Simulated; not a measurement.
**Monolayer Zr2CF2 (M2XT2-fcc type, a generated structure): simulated STM**

The task: relax monolayer Zr2CF2 (M2XT2-fcc type, a generated structure) and compute the vacuum tail of its states by energy, as an STM tip samples it.

Computed with an electronic-structure code (DFT PBE+D3(BJ), scalar-relativistic, plane waves, PAW, unless a step's input says otherwise).

### Step 1. The system as given

Symmetry: P-3m1, No. 164, trigonal system. Conventional cell: a = 3.316 Å, b = 3.316 Å, c = 24.760 Å, α = 90.00°, β = 90.00°, γ = 120.00°. Around Zr (site symmetry 3m) lie 3 F at 2.18 Å and 3 C at 2.34 Å. C (site symmetry -3m) is surrounded by 6 Zr at 2.34 Å. Around F (site symmetry 3m) lie 3 Zr at 2.18 Å.

Coordinates:

```cif
data_structure
_symmetry_space_group_name_H-M 'P 1'
_symmetry_Int_Tables_number 1
_cell_length_a 3.3157
_cell_length_b 3.3157
_cell_length_c 24.7600
_cell_angle_alpha 90.000
_cell_angle_beta 90.000
_cell_angle_gamma 120.000
_cell_volume 235.74
loop_
_atom_site_label
_atom_site_type_symbol
_atom_site_fract_x
_atom_site_fract_y
_atom_site_fract_z
_atom_site_occupancy
Zr1 Zr 0.33333 0.66667 0.55400 1
Zr2 Zr 0.66667 0.33333 0.44600 1
C1 C 0.00000 0.00000 0.50000 1
F1 F 0.66667 0.33333 0.59612 1
F2 F 0.33333 0.66667 0.40388 1
```

Free-standing sheet.

### Step 2. Relaxing the sheet and its cell in the plane

input.yaml

```yaml
crystal:
  lattice:
    - [3.3157, 0.0, 0.0]
    - [-1.65785, 2.87148043, 0.0]
    - [0.0, 0.0, 24.7599568822]
  atoms:
    - { symbol: Zr, position: [0.33333333, 0.66666667, 0.553998993] }
    - { symbol: Zr, position: [0.66666667, 0.33333333, 0.446001007] }
    - { symbol: C, position: [0.0, 0.0, 0.5] }
    - { symbol: F, position: [0.66666667, 0.33333333, 0.5961220754] }
    - { symbol: F, position: [0.33333333, 0.66666667, 0.4038779246] }
basis:
  ecutwfc: 600.0
  fft_grid_basis: typed
kpoints:
  mp_grid: { grid: [12, 12, 1] }
hamiltonian:
  xc: pbe
  dispersion: d3bj
  pseudopotentials: { kind: paw }
scf:
  occupations: { method: gaussian, width: 0.05 }
output:
  forces: true
  eigenvalues: true
  stress: true
efield:
  axis: 3
  dipole_correction: true
  ramp_width: 0.04
relax:
  adjacent_minimum: "off"
  f_tol: 0.02
  max_steps: 60
  cell: { fix: [c, alpha, beta], stress_tol: 0.05 }
```

The run is started by

```sh
$ dft run input.yaml --threads 1 --pin off --max-ram 2211MiB --backend cpu --events-out ev --progress --plain --runs-dir out
```

The program printed:

```text
Warning: RAYON_NUM_THREADS=1 ignored (pool sized by the plan → 1); use --threads N
Engine: dft, aarch64-unknown-linux-gnu
Pseudopotentials: kind: paw
Pseudopotential: Zr, paw, valence charge 12, recommended cutoff 420 eV (normal), Zr.paw
Pseudopotential: C, paw, valence charge 4, recommended cutoff 420 eV (normal), C.paw
Pseudopotential: F, paw, valence charge 7, recommended cutoff 420 eV (normal), F.paw
Functional definition: PBE
  parameter kappa = 0.804
  parameter beta = 0.06672455060314922
  exchange = pbe_x(kappa = kappa, mu = beta*pi^2/3)
  correlation = pbe_c(beta = beta)
Crystal: 5 atoms, lattice volume = 235.739 Å³
Basis set: ecut = 600 eV, 7959 PW (Γ), exchange–correlation on 54×54×400 points (8 copies of the dense FFT grid, shifted against one another)
Bands: 26, of which v1, the nominal top of the filled ones, is band 21 counted from 1 (20 counted from 0)
Symmetry: 6 space group operations
k-points: 19 of 144 (time reversal used)
Non-local potential: Zr, projectors of the file, l = 0: 3, l = 1: 2, l = 2: 2, l = 3: 2
Non-local potential: C, projectors of the file, l = 0: 2, l = 1: 2, l = 2: 1
Non-local potential: F, projectors of the file, l = 0: 2, l = 1: 2, l = 2: 1
PAW form: soft (Blöchl's): semilocal exchange-correlation on the pseudo side does not see the compensation charge
PAW one-centre angular grid: Zr, 590 points (default); XC on 64 Gauss nodes
PAW one-centre angular grid: C, 110 points (default); XC on 64 Gauss nodes
PAW one-centre angular grid: F, 110 points (default); XC on 64 Gauss nodes
Initial density: superposition of atomic densities (neutral atoms: chi_scale 0, normalization atom), corrected by the library's trained network
Initial wavefunctions: pseudopotential atomic-orbital guess
Functional: x = pbe(κ = 0.804, μ = 0.2195149727645171), c = pbe(β = 0.06672455060314922)
SCF iter   1: F=—  HF=-10241.125437 eV  |F-HF|=—  |Δ(HF+E_count)|=         —  Δρ=3.64e-3  dr2=4.94e-2  ethr=1.77e-3  p=0.000 e·Å  D=1.50e-14 V/Å  ΔV_dip=-0.00 eV  dr2_dipole=9.94e-11  V_vac-E_F(+/−)=2.33/2.33 eV  ⟨swp⟩=6.5  Hψ=2498  notcnv=0
efield: sawtooth ramp at fractional position 0.9800 (placed from the atoms, in the widest stretch of the axis that holds none; the zero of the levels goes with the place), width 0.0400; the density the first Hamiltonian is built on has a dipole p = 0.000 e·Å; the dipole correction subtracts the counter field D = 1.50e-14 V/Å, which shifts the + side's vacuum level by -0.00 eV against the − side's; the planar-averaged density in the ramp window peaks in size at 1.9e-6 e/Å³
preconditioner: auto → LDOS  [insulator: Δε(μ)=0.111 eV  Ē_g=8.660 eV  σ=0.050 eV  W_gap=0.53  n_scr=16 (ndim 8)  ℏωp=11.3 eV  f_vac=0.702  D(μ)=1.11/eV (n_scr^D=6)  ε∞_Penn≈2.7  β→1.0]
SCF iter   2: F=—  HF=-10241.127055 eV  |F-HF|=—  |Δ(HF+E_count)|=   1.62e-3  Δρ=4.07e-3  dr2=3.05e-2  ethr=1.18e-4  p=0.000 e·Å  D=6.42e-5 V/Å  ΔV_dip=-0.00 eV  dr2_dipole=1.70e-7  V_vac-E_F(+/−)=1.58/1.58 eV  ⟨swp⟩=3.7  Hψ=1262  notcnv=0  defer=16
SCF iter   3: F=—  HF=-10241.117949 eV  |F-HF|=—  |Δ(HF+E_count)|=   9.11e-3  Δρ=1.07e-3  dr2=1.85e-3  ethr=7.27e-5  p=-0.000 e·Å  D=-5.33e-6 V/Å  ΔV_dip=0.00 eV  dr2_dipole=1.43e-8  V_vac-E_F(+/−)=1.82/1.82 eV  ⟨swp⟩=2.3  Hψ=957  notcnv=0  defer=16
SCF iter   4: F=—  HF=-10241.117501 eV  |F-HF|=—  |Δ(HF+E_count)|=   4.48e-4  Δρ=1.23e-4  dr2=6.68e-5  ethr=4.41e-6  p=0.000 e·Å  D=3.77e-6 V/Å  ΔV_dip=-0.00 eV  dr2_dipole=4.38e-10  V_vac-E_F(+/−)=1.77/1.77 eV  ⟨swp⟩=2.0  Hψ=699  notcnv=0  defer=16
SCF iter   5: F=—  HF=-10241.117438 eV  |F-HF|=—  |Δ(HF+E_count)|=   6.32e-5  Δρ=5.42e-5  dr2=1.03e-5  ethr=1.59e-7  p=-0.000 e·Å  D=-6.37e-7 V/Å  ΔV_dip=0.00 eV  dr2_dipole=1.20e-10  V_vac-E_F(+/−)=1.76/1.76 eV  ⟨swp⟩=2.2  Hψ=867  notcnv=0  defer=16
SCF iter   6: F=—  HF=-10241.117438 eV  |F-HF|=—  |Δ(HF+E_count)|=   2.87e-7  Δρ=1.83e-5  dr2=7.01e-7  ethr=2.46e-8  p=0.000 e·Å  D=1.08e-7 V/Å  ΔV_dip=-0.00 eV  dr2_dipole=3.84e-12  V_vac-E_F(+/−)=1.76/1.76 eV  ⟨swp⟩=2.0  Hψ=688  notcnv=0  defer=16
SCF iter   7: F=-10241.117439 eV  HF=-10241.117439 eV  |F-HF|=1.32e-7  |Δ(HF+E_count)|=   3.59e-7  Δρ=5.14e-6  dr2=4.54e-8  ethr=2.38e-10  p=0.000 e·Å  D=2.03e-7 V/Å  ΔV_dip=-0.00 eV  dr2_dipole=6.81e-13  V_vac-E_F(+/−)=1.76/1.76 eV  ⟨swp⟩=11.8  Hψ=2531  notcnv=0
SCF 1 converged in 7 iterations: F = -10241.117439 eV  dr2 = 4.54e-8
relax step   1: F+E_penalty+E_count = -10241.11743884 eV  Δ(F+E_penalty+E_count) = +0.000e0 eV  max|allowed force component| = 4.384e0 eV/Å  Δτ_max = 0.0000 Å  P = +0.841 GPa  Ω = 235.739 Å³  fix = [c, alpha, beta]  reactions: c +0.178 GPa  (7 SCF iters, dr2 threshold 1.00e-7 eV, accepted)
[... from here on, the SCF cycles and remarks between the steps are left out ...]
relax step   2: F+E_penalty+E_count = -10241.88852829 eV  Δ(F+E_penalty+E_count) = -7.711e-1 eV  max|allowed force component| = 1.968e0 eV/Å  Δτ_max = 0.1936 Å  P = +2.210 GPa  Ω = 233.840 Å³  energy of the carried Pulay correction = +6.518e-5 eV  fix = [c, alpha, beta]  reactions: c +4.344 GPa  (8 SCF iters, dr2 threshold 5.00e-7 eV, accepted)
relax step   3: F+E_penalty+E_count = -10242.05484396 eV  Δ(F+E_penalty+E_count) = -1.663e-1 eV  max|allowed force component| = 2.777e-1 eV/Å  Δτ_max = 0.1981 Å  P = -0.220 GPa  Ω = 225.916 Å³  energy of the carried Pulay correction = +3.430e-4 eV  fix = [c, alpha, beta]  reactions: c -1.466 GPa  (9 SCF iters, dr2 threshold 5.00e-7 eV, accepted)
relax step   4: F+E_penalty+E_count = -10242.09012897 eV  Δ(F+E_penalty+E_count) = -3.529e-2 eV  max|allowed force component| = 1.809e-1 eV/Å  Δτ_max = 0.0707 Å  P = -0.040 GPa  Ω = 230.423 Å³  energy of the carried Pulay correction = +1.838e-4 eV  fix = [c, alpha, beta]  reactions: c -0.188 GPa  (6 SCF iters, dr2 threshold 5.00e-7 eV, accepted)
relax step   5: F+E_penalty+E_count = -10242.09123047 eV  Δ(F+E_penalty+E_count) = -1.101e-3 eV  max|allowed force component| = 4.064e-2 eV/Å  Δτ_max = 0.0086 Å  P = -0.001 GPa  Ω = 231.016 Å³  energy of the carried Pulay correction = +1.631e-4 eV  fix = [c, alpha, beta]  reactions: c +0.027 GPa  (5 SCF iters, dr2 threshold 5.00e-7 eV, accepted)
relax step   6: F+E_penalty+E_count = -10242.09129534 eV  Δ(F+E_penalty+E_count) = -6.487e-5 eV  max|allowed force component| = 6.792e-4 eV/Å  Δτ_max = 0.0015 Å  P = -0.003 GPa  Ω = 230.906 Å³  energy of the carried Pulay correction = +1.669e-4 eV  fix = [c, alpha, beta]  reactions: c -0.003 GPa  (4 SCF iters, dr2 threshold 1.03e-7 eV, accepted)
relax step   7: F+E_penalty+E_count = -10242.09115501 eV  Δ(F+E_penalty+E_count) = +1.403e-4 eV  max|allowed force component| = 4.895e-4 eV/Å  Δτ_max = 0.0000 Å  P = -0.004 GPa  Ω = 230.906 Å³  fix = [c, alpha, beta]  reactions: c -0.004 GPa  stress off target by 4.04e-3 GPa on what of the cell is left free  SCF on the basis re-selected at this cell (its energy is not comparable with the rows above)  (5 SCF iters)
basis re-selected at this cell: Δ(F+E_penalty+E_count) = +1.403e-4 eV, ΔP = -0.001 GPa vs the last step (what re-selecting the basis moved, of the pressure what is left beyond the Pulay correction that the steps carried, after the strain that the cell walked since its last selection, with what the two solves' SCF thresholds leave and, on support functions, any second-order correction that the steps lacked; it is no measure of the basis error at this ecutwfc). This SCF's stress stands 4.04e-3 GPa from its target on what of the cell is left free (relax.cell.stress_tol is 5.00e-2 GPa) and its largest allowed force component is 4.90e-4 eV/Å (relax.f_tol is 2.00e-2 eV/Å): within both
SCF converged after 5 iterations
Free energy (F): -10242.091155 eV
Harris-Foulkes:  -10242.091155 eV  (|F-HF|=1.46e-10)
Internal energy: -10242.089538 eV  (E = F + TS)
E sigma→0 (E₀):  -10242.090346 eV
Entropy (-TS):   -0.001617 eV (-0.323 meV/atom)
Fermi energy:    0.930136 eV
Dipole field:    D = -0.000000 V/Å  (p = -0.000000 e·Å, saw-weighted, corrected)
Work function:   Φ+ = 3.9844 eV   Φ− = 3.9844 eV
Levels:          The Fermi level and band energies are counted from a zero that moves with the ramp; work functions are not
--- Per-component energies (eV) ---
  E_band       = -721.457246
  E_kinetic    = 1173.385646
  E_local      = -41785.353548  (includes V_loc(G=0)·N_el)
  E_nonlocal   = 331.248987
  E_hartree    = 20253.818200
  E_xc         = -534.540805
  E_vxc        = -650.731646  (∫ρ·V_xc dr)
  E_paw        = -6407.012895  (= ΣΔE_a)
  E_vpaw       = -297.643774  (= ΣTr[D̂ρ^β])
  E_aug_tail   = 0.000851  (compensation charges beyond the density's cutoff)
  E_efield     = 0.000000  (sawtooth field / dipole correction)
  E_vefield    = -0.000000  (∫n·V_field dr)
  E_ewald      = 16727.369794
  E_disp       = -1.005767  (pairwise vdW)
  E_smearing   = -0.001617  (= −TS)
  E_closure    = -0.000000  (closes the sum)
  Σ components = -10242.091155   (vs F -10242.091155, Δ=0.00e0)
--- Forces (eV/Å), atoms counted from 1 ---
  atom   1  Zr     0.00000000     0.00000000     0.00014566
  atom   2  Zr     0.00000000    -0.00000000    -0.00014567
  atom   3  C     -0.00000000    -0.00000000    -0.00000026
  atom   4  F      0.00000000     0.00000000    -0.00048939
  atom   5  F      0.00000000     0.00000000     0.00048946
  max |Σ_I F_I| component: 2.01e-7 eV/Å
--- Stress (GPa, compression-positive) ---
       -0.004039       0.000000       0.000000
        0.000000      -0.004039       0.000000
        0.000000       0.000000      -0.003983
  P = ⅓ Tr σ = -0.0040 GPa (-0.040 kbar)
--- Band table (eV; the first three rows and the last of 19) ---
  k-point 0: bands = ["-48.5588", "-48.4513", "-27.3142", "-26.7421", "-26.3048", "-26.3048", "-26.2211", "-26.2211", "-24.2049", "-24.0640", "-10.1678", "-6.7505", "-6.0890", "-6.0890", "-5.9858", "-5.9695", "-5.9695", "-3.3760", "-2.1372", "-2.1372", "1.1229", "1.1229", "1.3307", "2.8380", "3.2045", "3.5211"]
[... 3 lines left out ...]
--- Relaxed structure (6 steps of the walk, 6 accepted, 1 SCFs on fresh bases) ---
  F+E_penalty+E_count = -10242.09115501 eV   max|allowed force component| = 4.895e-4 eV/Å   (the final SCF, on the basis selected at the relaxed cell)
  cell:  # Å, volume = 230.9064 Å³
    - [3.2815401895223917, -1.2641669085933472e-18, -4.76292198857341e-81]
    - [-1.6407700947611958, 2.8418971676659925, -2.7185286193603547e-81]
    - [-3.556707274410568e-80, -4.397575605429696e-80, 24.7599568822]
  atoms:
    - { symbol: Zr, position: [0.3333333333333333, 0.6666666666666666, 0.5498028126802529] }
    - { symbol: Zr, position: [0.6666666666666665, 0.3333333333333333, 0.4501971873214383] }
    - { symbol: C, position: [2.326549834322914e-25, 2.172920759657814e-31, 0.5000000002806253] }
    - { symbol: F, position: [0.6666666666666665, 0.3333333333333333, 0.603713569984587] }
    - { symbol: F, position: [0.3333333333333333, 0.6666666666666666, 0.3962864297330959] }
```

It took 4.2 min on 1 thread of Arm Neoverse N1, shared host; peak memory 0.58 GiB.

The steps of the relaxation:

| step | E - E(step 1) (eV/cell) | largest force component (eV/Å) |
| --- | --- | --- |
| 1 | 0.0000 | 4.3837 |
| 2 | -0.7711 | 1.9676 |
| 3 | -0.9374 | 0.2777 |
| 4 | -0.9727 | 0.1809 |
| 5 | -0.9738 | 0.0406 |
| 6 | -0.9739 | 0.0007 |
| 7 | -0.9737 | 0.0005 |

Step 1 is the start. Step 7 repeats the geometry before it on a plane-wave basis chosen anew for that cell, so its energy need not be comparable with the rows above.

|  | before | after | change |
| --- | --- | --- | --- |
| a (Å) | 3.316 | 3.282 | -1.0 % |
| b (Å) | 3.316 | 3.282 | -1.0 % |
| γ (°) | 120.00 | 120.00 | -0.0 % |
| thickness between outer atoms (Å) | 4.760 | 5.136 | +7.9 % |

A dipole layer in the vacuum cancels the field that periodic copies would set up if the slab's two faces differ.

Read from this run: work function 3.98 eV.

### Step 3. The cell for the images

Clean surface before relaxation. Its planes from the bottom up:

| plane | atoms per cell | height over the lowest (Å) |
| --- | --- | --- |
| 1 | F | 0.00 |
| 2 | Zr | 1.33 |
| 3 | C | 2.57 |
| 4 | Zr | 3.80 |
| 5 | F | 5.14 |

[end of part 1 of 3]
